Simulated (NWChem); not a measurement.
**One shape, several levels: MoSCl2O (SMILES [O]=[Mo](=[S])([Cl])[Cl])**

We compute a comparison of 3 runs (HF/STO-3G, HF/3-21G, B3LYP/def2-SVPD) of MoSCl2O. 

Program for the calculation: NWChem 7.3.0.

## (1) The structure to begin with

MoSCl2O: 5 atoms, total charge 0, spin state singlet. SMILES: `[O]=[Mo](=[S])([Cl])[Cl]`. The coordinates come from a PBE0-D4/def2-TZVP relaxation.

Bond lengths: O1–Mo2 1.658 Å, Mo2–S3 2.094 Å, Mo2–Cl4 2.236 Å, Mo2–Cl5 2.236 Å. Angles: O1–Mo2–S3 107.4°, O1–Mo2–Cl4 109.4°, O1–Mo2–Cl5 109.4°, S3–Mo2–Cl4 109.0°, S3–Mo2–Cl5 109.0°, Cl4–Mo2–Cl5 112.6°.

## (2) Energy and forces at HF/STO-3G (run 1)

test.nw reads:

```
start test
memory 2200 mb
charge 0

geometry noautosym nocenter noautoz
   O      0.007100    -0.082800     1.739000
   Mo     0.008500    -0.017100     0.082100
   S      1.496700    -1.325200    -0.594200
   Cl    -1.972800    -0.707800    -0.690000
   Cl     0.510300     2.059200    -0.578200
end

basis spherical bse
   O library STO-3G
   Mo library STO-3G
   S library STO-3G
   Cl library STO-3G
end

scf
   singlet
   rhf
   thresh 1e-08
   maxiter 80
end

task scf gradient
```

The run is started by

```sh
$ nwchem test.nw > test.out
```

The program printed:

```text
[...]
  functions       =    59
[...]
  wavefunction    = RHF
[...]
         Total SCF energy =  -5312.371488444265
      One-electron energy =  -8957.117965713480
      Two-electron energy =   2839.538126810763
 Nuclear repulsion energy =    805.208350458452
        Time for solution =     17.1s
[...]
                         RHF ENERGY GRADIENTS
    atom               coordinates                        gradient
                 x          y          z           x          y          z
   1 O       0.013417  -0.156469   3.286233   -0.001828  -0.002819   0.110331
   2 Mo      0.016063  -0.032314   0.155147   -0.048526   0.046959  -0.084739
   3 S       2.828353  -2.504265  -1.122875    0.050097  -0.043939  -0.025075
   4 Cl     -3.728051  -1.337548  -1.303911    0.000547   0.000365  -0.000238
   5 Cl      0.964327   3.891324  -1.092640   -0.000291  -0.000567  -0.000279
[...]
```

Wall time 23 s (1 thread of Intel Xeon Platinum 8559C (Emerald Rapids), shared host); peak memory 0.1 GiB.

## (3) Energy and gradient at HF/3-21G (run 2)

run.py reads:

```python
from ase import Atoms
from ase.calculators.nwchem import NWChem

atoms = Atoms('OMoSClCl', positions=[
    [0.007100, -0.082800, 1.739000],
    [0.008500, -0.017100, 0.082100],
    [1.496700, -1.325200, -0.594200],
    [-1.972800, -0.707800, -0.690000],
    [0.510300, 2.059200, -0.578200],
])

calc = NWChem(
    label='cl2moos',
    theory='scf',
    memory='2200 mb',
    basis='3-21G',
    basispar='spherical bse',
    scf={'nopen': '0', 'rhf': None, 'thresh': '1e-08', 'maxiter': '80', 'print': 'low'},
)
atoms.calc = calc

forces = atoms.get_forces()
print(f"energy = {atoms.get_potential_energy():.6f} eV")
print("forces (eV/A):")
for s, f in zip(atoms.symbols, forces):
    print(f"{s:2s} {f[0]:10.5f} {f[1]:10.5f} {f[2]:10.5f}")
```

The run is started by

```sh
$ export ASE_NWCHEM_COMMAND="nwchem PREFIX.nwi > PREFIX.nwo"
$ python run.py
```

The program printed:

```text
energy = -145341.717132 eV
forces (eV/A):
O     0.06124   -0.04967   -0.13025
Mo    0.41827   -0.44840    1.81618
S     0.77231   -0.67913   -0.34643
Cl   -1.71657   -0.62673   -0.71893
Cl    0.46475    1.80389   -0.62056
```

The calculator wrote cl2moos.nwi:

```
title "cl2moos"

permanent_dir cl2moos

scratch_dir cl2moos

start cl2moos

geometry units angstrom nocenter noautosym noautoz
  O  7.1000000000000004e-03 -8.2799999999999999e-02 1.7390000000000001e+00
  Mo 8.5000000000000006e-03 -1.7100000000000001e-02 8.2100000000000006e-02
  S  1.4966999999999999e+00 -1.3251999999999999e+00 -5.9419999999999995e-01
  Cl -1.9728000000000001e+00 -7.0779999999999998e-01 -6.8999999999999995e-01
  Cl 5.1029999999999998e-01 2.0592000000000001e+00 -5.7820000000000005e-01
end

memory 2200 mb

basis spherical bse noprint
   * library 3-21G
end

scf
  nopen 0
  rhf
  thresh 1e-08
  maxiter 80
  print low
end

task scf gradient
```

cl2moos.nwo:

```text
Northwest Computational Chemistry Package (NWChem) 7.3.0
             --------------------------------------------------------

           Job information
           ---------------

    nwchem branch   = 7.3.0
    use scalapack   = T
    input           = cl2moos.nwi
    prefix          = cl2moos.
    data base       = cl2moos/cl2moos.db
    status          = startup
    nproc           =        1

           Memory information
           ------------------

    heap     =     72089598 doubles =      550.0 Mbytes
    stack    =     72089595 doubles =      550.0 Mbytes
    global   =    144179200 doubles =     1100.0 Mbytes (distinct from heap & stack)
    total    =    288358393 doubles =     2200.0 Mbytes
    verify   = yes
    hardfail = no

[... 38 lines left out ...]
            Nuclear Dipole moment (a.u.)
[... 64 lines left out ...]
  ga_iter_lsolve: convergence stagnant ... aborting solve
[... 1 line left out ...]
       Final RHF  results
[... 2 lines left out ...]
         Total SCF energy =  -5341.209631953760
      One-electron energy =  -8979.075404948988
      Two-electron energy =   2832.657422536776
 Nuclear repulsion energy =    805.208350458451

        Time for solution =     22.3s

                              NWChem Gradients Module
                              -----------------------

                         RHF ENERGY GRADIENTS

    atom               coordinates                        gradient
                 x          y          z           x          y          z
   1 O       0.013417  -0.156469   3.286233   -0.001191   0.000966   0.002533
   2 Mo      0.016063  -0.032314   0.155147   -0.008134   0.008720  -0.035319
   3 S       2.828353  -2.504265  -1.122875   -0.015019   0.013207   0.006737
   4 Cl     -3.728051  -1.337548  -1.303911    0.033382   0.012188   0.013981
   5 Cl      0.964327   3.891324  -1.092640   -0.009038  -0.035080   0.012068

 Task  times  cpu:       27.9s     wall:       27.9s
 Total times  cpu:       27.9s     wall:       27.9s
```

Wall time 29 s (1 thread of Intel Xeon Platinum 8559C (Emerald Rapids), shared host); peak memory 0.1 GiB.

## (4) Energy and gradient at B3LYP/def2-SVPD (core potential) (run 3)

run.py reads:

```python
from ase import Atoms
from ase.calculators.nwchem import NWChem

atoms = Atoms(['O', 'Mo', 'S', 'Cl', 'Cl'], positions=[
    [0.007100, -0.082800, 1.739000],
    [0.008500, -0.017100, 0.082100],
    [1.496700, -1.325200, -0.594200],
    [-1.972800, -0.707800, -0.690000],
    [0.510300, 2.059200, -0.578200],
])

calc = NWChem(
    label='a',
    theory='dft',
    memory='2200 mb',
    basis='def2-SVPD',
    basispar='spherical bse',
    dft={'xc': 'b3lyp', 'mult': '1', 'grid': 'fine', 'convergence': 'energy 1e-08', 'iterations': '100', 'mulliken': None},
    **{'ecp bse': {'Mo library': 'def2-SVPD'}},
)
atoms.calc = calc

forces = atoms.get_forces()
print("Total energy (eV):", round(atoms.get_potential_energy(), 6))
print("forces (eV/A):")
for s, f in zip(atoms.symbols, forces):
    print(f"{s:2s} {f[0]:10.5f} {f[1]:10.5f} {f[2]:10.5f}")
print("dipole (e A):", atoms.get_dipole_moment().round(4))
```

The run is started by

```sh
$ export ASE_NWCHEM_COMMAND="nwchem PREFIX.nwi > PREFIX.nwo"
$ python run.py
```

The program printed:

```text
Total energy (eV): -39778.025711
forces (eV/A):
O     0.01044   -0.04782    0.95059
Mo   -0.07441    0.07862   -0.28195
S     0.54178   -0.47725   -0.22456
Cl   -0.63866   -0.22219   -0.24009
Cl    0.16080    0.66864   -0.20394
dipole (e A): [-0.0164  0.0219 -0.1784]
```

The calculator wrote a.nwi:

```
title "a"

permanent_dir a

scratch_dir a

start a

geometry units angstrom nocenter noautosym noautoz
  O  7.1000000000000004e-03 -8.2799999999999999e-02 1.7390000000000001e+00
  Mo 8.5000000000000006e-03 -1.7100000000000001e-02 8.2100000000000006e-02
  S  1.4966999999999999e+00 -1.3251999999999999e+00 -5.9419999999999995e-01
  Cl -1.9728000000000001e+00 -7.0779999999999998e-01 -6.8999999999999995e-01
  Cl 5.1029999999999998e-01 2.0592000000000001e+00 -5.7820000000000005e-01
end

memory 2200 mb

basis spherical bse noprint
   * library def2-SVPD
end

dft
  xc b3lyp
  mult 1
  grid fine
  convergence energy 1e-08
  iterations 100
  mulliken
end
ecp bse
  Mo library def2-SVPD
end

task dft gradient
```

a.nwo:

```text
Northwest Computational Chemistry Package (NWChem) 7.3.0
             --------------------------------------------------------

           Job information
           ---------------

    nwchem branch   = 7.3.0
    use scalapack   = T
    input           = a.nwi
    prefix          = a.
    data base       = a/a.db
    status          = startup
    nproc           =        1

           Memory information
           ------------------

    heap     =     72089598 doubles =      550.0 Mbytes
    stack    =     72089595 doubles =      550.0 Mbytes
    global   =    144179200 doubles =     1100.0 Mbytes (distinct from heap & stack)
    total    =    288358393 doubles =     2200.0 Mbytes
    verify   = yes
    hardfail = no

[... 104 lines left out ...]
  convergence criterion.
[... 41 lines left out ...]
          Spatial weights used:  Erf1
[... 31 lines left out ...]
 Total energy =   -1458.602299
[... 43 lines left out ...]
         Total DFT energy =    -1461.815494258143
[... 3 lines left out ...]
 Nuclear repulsion energy =      395.165636389379
[... 1058 lines left out ...]
          Convergence on gradient requested:  5.00D-04
[... 28 lines left out ...]
          total energy or number of iterations.
[... 28 lines left out ...]
    atom               coordinates                        gradient
                 x          y          z           x          y          z
   1 O       0.013417  -0.156469   3.286233   -0.000203   0.000930  -0.018486
   2 Mo      0.016063  -0.032314   0.155147    0.001447  -0.001529   0.005483
   3 S       2.828353  -2.504265  -1.122875   -0.010536   0.009281   0.004367
   4 Cl     -3.728051  -1.337548  -1.303911    0.012420   0.004321   0.004669
   5 Cl      0.964327   3.891324  -1.092640   -0.003127  -0.013003   0.003966

                 ----------------------------------------
                 |  Time  |  1-e(secs)   |  2-e(secs)   |
                 ----------------------------------------
                 |  CPU   |       0.09   |      19.86   |
                 ----------------------------------------
                 |  WALL  |       0.09   |      19.86   |
                 ----------------------------------------

 Task  times  cpu:       78.7s     wall:       78.7s
 Total times  cpu:       78.7s     wall:       78.7s
```

It took 80 s on 1 thread of Intel Xeon Platinum 8559C (Emerald Rapids), shared host; peak memory 0.14 GiB.

## (5) The series

```csv
run,level,iteration cap,module,energy (Eh),dipole moment (D),HOMO energy (eV),LUMO energy (eV),wall time
1,HF/STO-3G,80,scf,-5312.371488,1.97,-8.50,2.65,23 s
2,HF/3-21G,80,scf,-5341.209632,–,–,–,29 s
3,B3LYP/def2-SVPD (core potential),100,dft,-1461.815494,0.87,-8.25,-4.26,80 s
```

## (6) Results

| quantity | value |
| --- | --- |
| run 3: total energy | -1461.81549 Eh |
| run 3: dipole moment | 0.87 D |
| run 3: HOMO energy | -8.25 eV |
| run 3: LUMO energy | -4.26 eV |
| run 3: HOMO–LUMO gap | 3.99 eV |
| run 3: largest force on an atom | 0.952 eV/Å |

Some runs of one species differ in core potentials or relativity; totals across that change don't compare. In run 1 the basis is minimal, so the values are rough. In runs 1, 2 relativity is left out where basis or elements ask for it. All runs together took 2.2 min, the longest 80 s.
